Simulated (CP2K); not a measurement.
# CsF (SMILES [F][Cs]) at PM6

Aim: the vertical ionisation energy of CsF at PM6, from 2 runs. 

The calculation is run with CP2K 2026.2.

6 further runs of the same task are left out: 4 that didn't finish, 2 set aside as unsound or not needed.

## 1. The structure to begin with

CsF: 2 atoms, total charge 0, spin state singlet. SMILES: `[F][Cs]`. Geometry: the measured bond length.

Bond lengths: F1–Cs2 2.345 Å.

## 2. A single-point energy at PM6

Input file molecule.inp:

```
&GLOBAL
   PROJECT molecule
   RUN_TYPE ENERGY
   PRINT_LEVEL MEDIUM
&END

&FORCE_EVAL
   METHOD Quickstep
   &DFT
      &QS
         METHOD PM6
         EPS_DEFAULT 1.0E-10
         &SE
            &COULOMB
               CUTOFF [angstrom] 50
               RC_RANGE [angstrom] 0
            &END
            &EXCHANGE
               CUTOFF [angstrom] 50
               RC_RANGE [angstrom] 0
            &END
         &END
      &END
      &POISSON
         PERIODIC NONE
         POISSON_SOLVER ANALYTIC
      &END
      &SCF
         SCF_GUESS ATOMIC
         EPS_SCF 1.0E-06
         MAX_SCF 30
         &OT
            MINIMIZER DIIS
            PRECONDITIONER FULL_ALL
         &END
         &OUTER_SCF
            EPS_SCF 1.0E-06
            MAX_SCF 10
         &END
      &END
      &PRINT
         &MOMENTS
            PERIODIC F
            REFERENCE COM
            MAX_MOMENT 1
         &END
         &MO_CUBES
            NLUMO 1
            NHOMO -1
            WRITE_CUBE F
         &END
         &HIRSHFELD OFF
         &END
      &END
   &END
   &SUBSYS
      &CELL
         ABC 12 12 14.3
         PERIODIC NONE
      &END
      &COORD
         SCALED T
         F    0.50000000   0.50000000   0.41799472
         Cs   0.50000000   0.50000000   0.58200528
      &END
   &END
&END
```

Launch:

```bash
$ OMP_NUM_THREADS=1 cp2k.psmp molecule.inp > molecule.out
```

The program printed, shortened:

```text
CP2K| version string:                                       CP2K version 2026.2
[...]
 GLOBAL| Method name                                                        CP2K
[...]
 GLOBAL| Run type                                                         ENERGY
[...]
                             - Atoms:                                          2
[...]
                             - Spherical basis functions:                      8
[...]
 Number of electrons:                                                          8
[...]
     1 OT DIIS     0.15E+00    0.0     0.21319827       -17.2923900335 -1.73E+01
[...]
    11 OT DIIS     0.15E+00    0.0     0.00000097       -17.5227816175 -2.32E-11
  *** SCF run converged in    11 steps ***
  Core-core repulsion energy [eV]:                             36.59260869123653
  Core Hamiltonian energy [eV]:                              -861.69718370328417
  Two-electron integral energy [eV]:                          696.57087636757456
  Electronic energy [eV]:                                    -513.41174551949689
  Total energy [eV]:                                         -476.81913682826041
  Atomic reference energy [eV]:                               473.53624954920969
  Heat of formation [kcal/mol]:                               -75.70518512338883
[...]
 SE_DIPOLE| Moment [Debye]         -0.00000005      -0.00000003      -9.71260317
 SE_DIPOLE| Derivative [a.u.]       0.00000000       0.00000000       0.00000000
 *** WARNING in qs_scf_post_se.F:140 :: Printing of MO cube files not ***
 *** implemented for Semi-Empirical method.                           ***
 ENERGY| Total FORCE_EVAL ( QS ) energy [hartree]            -17.522781617494836
[...]
```

It took 0.34 s on 1 thread of Arm Neoverse V1, shared host.

## 3. The doublet cation, same level

Input file mol.inp:

```
&GLOBAL
  PROJECT mol
  RUN_TYPE ENERGY
  PRINT_LEVEL MEDIUM
&END GLOBAL

&FORCE_EVAL
  METHOD QUICKSTEP
  &DFT
    CHARGE 1
    MULTIPLICITY 2
    LSD T
    &QS
      METHOD PM6
      EPS_DEFAULT 1.0E-10
      &SE
        &COULOMB
          CUTOFF [angstrom] 50
          RC_RANGE [angstrom] 0
        &END COULOMB
        &EXCHANGE
          CUTOFF [angstrom] 50
          RC_RANGE [angstrom] 0
        &END EXCHANGE
      &END SE
    &END QS
    &POISSON
      PERIODIC NONE
      POISSON_SOLVER ANALYTIC
    &END POISSON
    &SCF
      SCF_GUESS ATOMIC
      EPS_SCF 1.0E-06
      MAX_SCF 30
      &OT ON
        MINIMIZER DIIS
        PRECONDITIONER FULL_ALL
      &END OT
      &OUTER_SCF
        EPS_SCF 1.0E-06
        MAX_SCF 10
      &END OUTER_SCF
    &END SCF
    &PRINT
      &MOMENTS
        PERIODIC F
        REFERENCE COM
        MAX_MOMENT 1
      &END MOMENTS
      &MO_CUBES
        NLUMO 1
        NHOMO -1
        WRITE_CUBE F
      &END MO_CUBES
      &HIRSHFELD OFF
      &END HIRSHFELD
    &END PRINT
  &END DFT
  &SUBSYS
    &CELL
      ABC [angstrom] 12 12 14.3
      PERIODIC NONE
    &END CELL
    &COORD
      SCALED T
      F    0.50000000   0.50000000   0.41799472
      Cs   0.50000000   0.50000000   0.58200528
    &END COORD
  &END SUBSYS
&END FORCE_EVAL
```

Launch:

```bash
$ OMP_NUM_THREADS=1 cp2k.psmp mol.inp > mol.out
```

The program printed, shortened:

```text
CP2K| version string:                                       CP2K version 2026.2
[...]
 GLOBAL| Method name                                                        CP2K
[...]
 GLOBAL| Run type                                                         ENERGY
[...]
                             - Atoms:                                          2
[...]
                             - Spherical basis functions:                      8
[...]
 Number of electrons:                                                          4
[...]
     1 OT DIIS     0.15E+00    0.0     0.10865683       -16.9559171282 -1.70E+01
[...]
     1 OT DIIS     0.15E+00    0.0     0.00000025       -17.1831886306 -6.17E-11
  *** SCF run converged in     1 steps ***
  Core-core repulsion energy [eV]:                             36.59260869123653
  Core Hamiltonian energy [eV]:                              -770.95761072379378
  Two-electron integral energy [eV]:                          533.57332065313824
  Electronic energy [eV]:                                    -504.17095039722466
  Total energy [eV]:                                         -467.57834170598807
  Atomic reference energy [eV]:                               473.53624954920969
  Heat of formation [kcal/mol]:                               137.39262968225091
[...]
 SE_DIPOLE| Moment [Debye]         -0.00000005      -0.00000014      -0.85005338
 SE_DIPOLE| Derivative [a.u.]       0.00000000       0.00000000       0.00000000
 *** WARNING in qs_scf_post_se.F:140 :: Printing of MO cube files not ***
 *** implemented for Semi-Empirical method.                           ***
 ENERGY| Total FORCE_EVAL ( QS ) energy [hartree]            -17.183188630567571
[...]
```

It took 0.72 s on 1 thread of Arm Neoverse V1, shared host.

## 4. What came out

At PM6:

| quantity | value |
| --- | --- |
| singlet CsF: total energy | -17.52278 Eh |
| singlet CsF: dipole moment | 9.71 D |
| singlet CsF: heat of formation | -75.7 kcal/mol |
| doublet cation: total energy | -17.18319 Eh |
| doublet cation: heat of formation | 137.4 kcal/mol |
| vertical ionisation energy (to the doublet cation) | 9.241 eV |

**Reading.** The vertical ionisation energy comes to 9.24 eV (892 kJ/mol).
